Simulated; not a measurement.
# BaBe7C4: from a guess to a relaxed structure, part 3 of 4

Aim: relax a trial structure of BaBe7C4 and see where it ends.

DFT PBE, scalar-relativistic, plane waves, PAW.

## Step 4: Another rough relaxation

The end of the coarse run is made exact in the group found at a tolerance of 0.06 Å and reduced to its primitive cell.

File input.yaml:

```yaml
crystal:
  lattice:
    - [2.5754015727, -7.2284195891, 0.0]
    - [2.5754015727, 7.2284195891, 0.0]
    - [0.0, 0.0, 7.0743080415]
  atoms:
    - { symbol: Ba, position: [0.0, 0.0, 0.5] }
    - { symbol: Be, position: [0.5, 0.5, 0.0] }
    - { symbol: Be, position: [0.3992376803, 0.6007623197, 0.6734989107] }
    - { symbol: Be, position: [0.6007623197, 0.3992376803, 0.6734989107] }
    - { symbol: Be, position: [0.3992376803, 0.6007623197, 0.3265010893] }
    - { symbol: Be, position: [0.6007623197, 0.3992376803, 0.3265010893] }
    - { symbol: Be, position: [0.5, 0.0, 0.5] }
    - { symbol: Be, position: [0.0, 0.5, 0.5] }
    - { symbol: C, position: [0.5, 0.5, 0.7672662253] }
    - { symbol: C, position: [0.5, 0.5, 0.2327337747] }
    - { symbol: C, position: [0.3202765324, 0.6797234676, 0.5] }
    - { symbol: C, position: [0.6797234676, 0.3202765324, 0.5] }
basis:
  ecutwfc: 420
kpoints:
  mp_grid: { grid: [4, 4, 4] }
hamiltonian:
  xc: pbe
scf:
  occupations: { method: gaussian, width: 0.1 }
  lower_state_search: "off"
output:
  forces: true
  stress: true
  eigenvalues: true
relax:
  adjacent_minimum: "off"
  f_tol: 0.04
  max_steps: 70
  cell: { stress_tol: 0.4 }
```

Started as:

```console
$ dft run input.yaml --threads 1 --pin off --max-ram 2560MiB --backend cpu --events-out ev --progress --plain --runs-dir out
```

Log:

```text
Warning: RAYON_NUM_THREADS=1 ignored (pool sized by the plan → 1); use --threads N
Engine: dft, x86_64-unknown-linux-gnu
Pseudopotentials: kind: paw
Pseudopotential: Ba, paw, valence charge 10, recommended cutoff 420 eV (normal), Ba.paw
Pseudopotential: Be, paw, valence charge 2, recommended cutoff 420 eV (normal), Be.paw
Pseudopotential: C, paw, valence charge 4, recommended cutoff 420 eV (normal), C.paw
Functional definition: PBE
  parameter kappa = 0.804
  parameter beta = 0.06672455060314922
  exchange = pbe_x(kappa = kappa, mu = beta*pi^2/3)
  correlation = pbe_c(beta = beta)
Crystal: 12 atoms, lattice volume = 263.392 Å³
Basis set: ecut = 420 eV, 5155 PW (Γ), exchange–correlation on 108×108×96 points (8 copies of the dense FFT grid, shifted against one another)
Bands: 32, of which v1, the nominal top of the filled ones, is band 20 counted from 1 (19 counted from 0)
Symmetry: 8 space group operations
Space group: Cmmm (ITA 65), of the structure as read, at distance tolerance 6.4e-5 Å
k-points: 21 of 64
Non-local potential: Ba, projectors of the file, l = 0: 3, l = 1: 2, l = 2: 2, l = 3: 2
Non-local potential: Be, projectors of the file, l = 0: 2, l = 1: 2, l = 2: 1
Non-local potential: C, projectors of the file, l = 0: 2, l = 1: 2, l = 2: 1
PAW form: soft (Blöchl's): semilocal exchange-correlation on the pseudo side does not see the compensation charge
PAW one-centre angular grid: Ba, 194 points (default); XC on 64 Gauss nodes
PAW one-centre angular grid: Be, 110 points (default); XC on 64 Gauss nodes
PAW one-centre angular grid: C, 110 points (default); XC on 64 Gauss nodes
Initial density: superposition of atomic densities (neutral atoms: chi_scale 0, normalization atom), corrected by the library's trained network
Initial wavefunctions: pseudopotential atomic-orbital guess
Functional: x = pbe(κ = 0.804, μ = 0.2195149727645171), c = pbe(β = 0.06672455060314922)
SCF iter   1: F=—  HF=-7598.771807 eV  |F-HF|=—  |Δ(HF+E_count)|=         —  Δρ=5.74e-3  dr2=2.60e-1  ethr=1.77e-3  ⟨swp⟩=12.3  Hψ=5008  notcnv=0
preconditioner: auto → Resta (q_TF=auto, 1.993 Å⁻¹)  ε∞=3.3  [insulator: Δε(μ)=1.147 eV  Ē_g=9.330 eV  σ=0.100 eV  W_gap=1.00  n_scr=36 (ndim 8)  ℏωp=14.1 eV  f_vac=0.228  D(μ)=0.00/eV (n_scr^D=0)  ε∞_Penn≈3.3  vacuum switching on, ρ_ref=6.3e-3 e/Å³]
SCF iter   2: F=—  HF=-7598.716419 eV  |F-HF|=—  |Δ(HF+E_count)|=   5.54e-2  Δρ=3.06e-3  dr2=2.90e-2  ethr=6.50e-4  ⟨swp⟩=2.1  Hψ=1119  notcnv=0  defer=96
SCF iter   3: F=—  HF=-7598.710744 eV  |F-HF|=—  |Δ(HF+E_count)|=   5.68e-3  Δρ=1.18e-3  dr2=7.69e-3  ethr=7.24e-5  ⟨swp⟩=2.2  Hψ=826  notcnv=0  defer=96
SCF iter   4: F=—  HF=-7598.709454 eV  |F-HF|=—  |Δ(HF+E_count)|=   1.29e-3  Δρ=2.78e-4  dr2=2.60e-4  ethr=1.92e-5  ⟨swp⟩=2.2  Hψ=841  notcnv=0  defer=96
SCF iter   5: F=—  HF=-7598.709567 eV  |F-HF|=—  |Δ(HF+E_count)|=   1.12e-4  Δρ=7.67e-5  dr2=1.94e-5  ethr=6.50e-7  ⟨swp⟩=2.1  Hψ=915  notcnv=0  defer=96
SCF iter   6: F=—  HF=-7598.709555 eV  |F-HF|=—  |Δ(HF+E_count)|=   1.23e-5  Δρ=2.40e-5  dr2=2.46e-6  ethr=4.84e-8  ⟨swp⟩=2.1  Hψ=986  notcnv=0  defer=101
SCF iter   7: F=—  HF=-7598.709555 eV  |F-HF|=—  |Δ(HF+E_count)|=   1.63e-7  Δρ=1.09e-5  dr2=4.48e-7  ethr=6.14e-9  ⟨swp⟩=2.0  Hψ=907  notcnv=0  defer=101
SCF iter   8: F=-7598.709555 eV  HF=-7598.709555 eV  |F-HF|=1.11e-8  |Δ(HF+E_count)|=   9.56e-8  Δρ=2.35e-6  dr2=2.58e-8  ethr=2.50e-10  ⟨swp⟩=12.2  Hψ=3560  notcnv=0
SCF 1 converged in 8 iterations: F = -7598.709555 eV  dr2 = 2.58e-8
relax step   1: F+E_penalty+E_count = -7598.70955478 eV  Δ(F+E_penalty+E_count) = +0.000e0 eV  max|allowed force component| = 9.501e-3 eV/Å  Δτ_max = 0.0000 Å  P = +0.028 GPa  Ω = 263.392 Å³  (8 SCF iters, dr2 threshold 1.00e-7 eV, accepted)
Initial density: handed on by an earlier stage of this run
Initial wavefunctions: pseudopotential atomic-orbital guess (no wavefunctions were taken with the density)
iter 1 solved again at ethr=1.02e-7 eV; its pass at ethr=3.10e-3 eV (dr2=4.10e-5 eV) is discarded
SCF iter   1: F=—  HF=-7598.709581 eV  |F-HF|=—  |Δ(HF+E_count)|=         —  Δρ=3.06e-6  dr2=3.51e-8  ethr=1.02e-7  ⟨swp⟩=3.4  Hψ=6486  notcnv=0
preconditioner: auto → Resta (q_TF=auto, 1.993 Å⁻¹)  ε∞=3.3  [insulator: Δε(μ)=0.919 eV  Ē_g=9.326 eV  σ=0.100 eV  W_gap=1.00  n_scr=36 (ndim 8)  ℏωp=14.1 eV  f_vac=0.223  D(μ)=0.00/eV (n_scr^D=0)  ε∞_Penn≈3.3]
SCF iter   2: F=—  HF=-7598.709555 eV  |F-HF|=—  |Δ(HF+E_count)|=   2.62e-5  Δρ=1.56e-6  dr2=1.22e-8  ethr=8.77e-11  ⟨swp⟩=3.0  Hψ=1267  notcnv=0
SCF iter   3: F=-7598.709555 eV  HF=-7598.709555 eV  |F-HF|=3.02e-9  |Δ(HF+E_count)|=   4.75e-9  Δρ=8.52e-7  dr2=4.15e-9  ethr=1.92e-11  ⟨swp⟩=8.2  Hψ=2949  notcnv=0
SCF 2 converged in 3 iterations: F = -7598.709555 eV  dr2 = 4.15e-9
relax step   2: F+E_penalty+E_count = -7598.70955479 eV  Δ(F+E_penalty+E_count) = -6.445e-9 eV  max|allowed force component| = 9.318e-3 eV/Å  Δτ_max = 0.0000 Å  P = +0.028 GPa  Ω = 263.392 Å³  stress off target by 1.52e-1 GPa  SCF on the basis re-selected at this cell (its energy is not comparable with the rows above)  (3 SCF iters)
basis re-selected at this cell: Δ(F+E_penalty+E_count) = -6.445e-9 eV, ΔP = +0.000 GPa vs the last step (what re-selecting the basis moved, of the pressure what is left beyond the Pulay correction that the steps carried, after the strain that the cell walked since its last selection, with what the two solves' SCF thresholds leave and, on support functions, any second-order correction that the steps lacked; it is no measure of the basis error at this ecutwfc). This SCF's stress stands 1.52e-1 GPa from its target on what of the cell is left free (relax.cell.stress_tol is 4.00e-1 GPa) and its largest allowed force component is 9.32e-3 eV/Å (relax.f_tol is 4.00e-2 eV/Å): within both
SCF converged after 3 iterations
Free energy (F): -7598.709555 eV
Harris-Foulkes:  -7598.709555 eV  (|F-HF|=3.02e-9)
Internal energy: -7598.709555 eV  (E = F + TS)
E sigma→0 (E₀):  -7598.709555 eV
Fermi energy:    2.524628 eV
--- Per-component energies (eV) ---
  E_band       = -200.455103
  E_kinetic    = 655.465446
  E_local      = -1993.497065  (includes V_loc(G=0)·N_el)
  E_nonlocal   = 203.752752
  E_hartree    = 757.482590
  E_xc         = -491.037938
  E_vxc        = -508.418163  (∫ρ·V_xc dr)
  E_paw        = -6040.238371  (= ΣΔE_a)
  E_vpaw       = -72.724948  (= ΣTr[D̂ρ^β])
  E_aug_tail   = 0.000024  (compensation charges beyond the density's cutoff)
  E_ewald      = -690.636993
  E_smearing   = -0.000000  (= −TS)
  E_closure    = -0.000000  (closes the sum)
  Σ components = -7598.709555   (vs F -7598.709555, Δ=0.00e0)
--- Forces (eV/Å), atoms counted from 1 ---
  atom   1  Ba    -0.00000000     0.00000000     0.00000000
  atom   2  Be     0.00000000     0.00000000     0.00000000
  atom   3  Be    -0.00000000    -0.00091038     0.00564201
  atom   4  Be     0.00000000     0.00091038     0.00564201
  atom   5  Be    -0.00000000    -0.00091038    -0.00564201
  atom   6  Be     0.00000000     0.00091038    -0.00564201
  atom   7  Be    -0.00000000     0.00000000     0.00000000
  atom   8  Be    -0.00000000     0.00000000     0.00000000
  atom   9  C     -0.00000000     0.00000000    -0.00878352
  atom  10  C      0.00000000     0.00000000     0.00878352
  atom  11  C     -0.00000000    -0.00931762     0.00000000
  atom  12  C      0.00000000     0.00931762    -0.00000000
  max |Σ_I F_I| component: 6.94e-18 eV/Å
--- Stress (GPa, compression-positive) ---
       -0.006909       0.000000       0.000000
        0.000000       0.152381      -0.000000
        0.000000      -0.000000      -0.061026
  P = ⅓ Tr σ = 0.0281 GPa (0.281 kbar)
--- Band table (eV; the first three rows and the last of 21) ---
  k-point 0: bands = ["-25.9441", "-11.4266", "-11.1302", "-11.0896", "-9.1422", "-8.7588", "-7.5433", "-7.0690", "-2.4217", "-2.0633", "-1.7374", "-1.6223", "-1.1646", "-0.8486", "-0.7981", "-0.3027", "0.1269", "0.7673", "0.9549", "1.3463", "2.9813", "3.5317", "4.3351", "4.6245", "4.8938", "5.1861", "5.5216", "5.5399", "6.0086", "6.1966", "7.2623", "7.4003"]
  k-point 1: bands = ["-25.9441", "-11.4265", "-11.1316", "-11.0894", "-9.1407", "-8.7586", "-7.4955", "-7.1296", "-2.3464", "-2.0513", "-1.7584", "-1.6205", "-1.1568", "-1.1165", "-0.4701", "-0.2199", "0.0552", "0.5243", "0.6395", "1.7708", "3.1762", "3.5952", "4.3476", "4.6345", "4.8161", "5.0975", "5.3947", "5.7161", "5.9431", "6.5205", "6.7395", "7.2779"]
  k-point 2: bands = ["-25.9441", "-11.4265", "-11.1331", "-11.0893", "-9.1393", "-8.7584", "-7.4238", "-7.2138", "-2.2656", "-2.0378", "-1.7817", "-1.6188", "-1.2338", "-1.1485", "-0.1937", "-0.1169", "0.0063", "0.1445", "0.4710", "2.0620", "3.4131", "3.6609", "4.3633", "4.6564", "4.7401", "5.0192", "5.0381", "6.1284", "6.3226", "6.3395", "6.5860", "6.9007"]
  k-point 20: bands = ["-25.9441", "-11.4419", "-11.1329", "-11.0893", "-9.0000", "-8.8721", "-7.4171", "-7.2128", "-2.4309", "-2.0053", "-1.7677", "-1.4781", "-1.3024", "-0.6481", "-0.5015", "-0.2686", "-0.2297", "0.0234", "0.4482", "2.0387", "3.1984", "4.3623", "4.8953", "4.9227", "5.2925", "5.3299", "5.3636", "5.6073", "5.7997", "5.9553", "6.7305", "6.7731"]
--- Relaxed structure (1 steps of the walk, 1 accepted, 1 SCFs on fresh bases) ---
  F+E_penalty+E_count = -7598.70955479 eV   max|allowed force component| = 9.318e-3 eV/Å   (the final SCF, on the basis selected at the relaxed cell)
  cell:  # Å, volume = 263.3918 Å³
    - [2.5754015727, -7.2284195891, 0.0]
    - [2.5754015727, 7.2284195891, 0.0]
    - [0.0, 0.0, 7.0743080415]
  atoms:
    - { symbol: Ba, position: [0.0, 0.0, 0.5000000000000001] }
    - { symbol: Be, position: [0.5, 0.5, 0.0] }
    - { symbol: Be, position: [0.39923768030000006, 0.6007623197000002, 0.6734989107] }
    - { symbol: Be, position: [0.6007623197000002, 0.39923768030000006, 0.6734989107] }
    - { symbol: Be, position: [0.39923768030000006, 0.6007623197000002, 0.32650108930000005] }
    - { symbol: Be, position: [0.6007623197000002, 0.39923768030000006, 0.32650108930000005] }
    - { symbol: Be, position: [0.5, 0.0, 0.5000000000000001] }
    - { symbol: Be, position: [0.0, 0.5, 0.5000000000000001] }
    - { symbol: C, position: [0.5, 0.5, 0.7672662253] }
    - { symbol: C, position: [0.5, 0.5, 0.23273377470000003] }
    - { symbol: C, position: [0.3202765324, 0.6797234676, 0.5000000000000001] }
    - { symbol: C, position: [0.6797234676, 0.3202765324, 0.5000000000000001] }
```

Run time: 48 s. Hardware: 1 thread of Intel Xeon at 2.50GHz (Skylake/Cascade Lake), shared host; peak memory 0.6 GiB.

The steps of the relaxation:

```csv
step,E - E(step 1) (eV/cell),largest force component (eV/Å),pressure (GPa),volume (Å³)
1,0.0000,0.0095,0.03,263.39
2,0.0000,0.0093,0.03,263.39
```

Step 1 is the start. Step 2 repeats the geometry before it on a plane-wave basis chosen anew for that cell, so its energy need not be comparable with the rows above.

Lengths and angles in the start's conventional setting:

|  | before | after | change |
| --- | --- | --- | --- |
| a (Å) | 5.151 | 5.151 | 0.0 % |
| b (Å) | 14.457 | 14.457 | 0.0 % |
| c (Å) | 7.074 | 7.074 | 0.0 % |
| volume (Å³/atom) | 21.95 | 21.95 | 0.0 % |
| shortest distance (Å) | 1.601 | 1.601 | 0.0 % |
| space group (0.01 Å) | Cmmm | Cmmm | same |

Forces and stress were held to the start's 8 operations: a distortion of lower symmetry was not tested.

(Continued in part 4 of 4.)
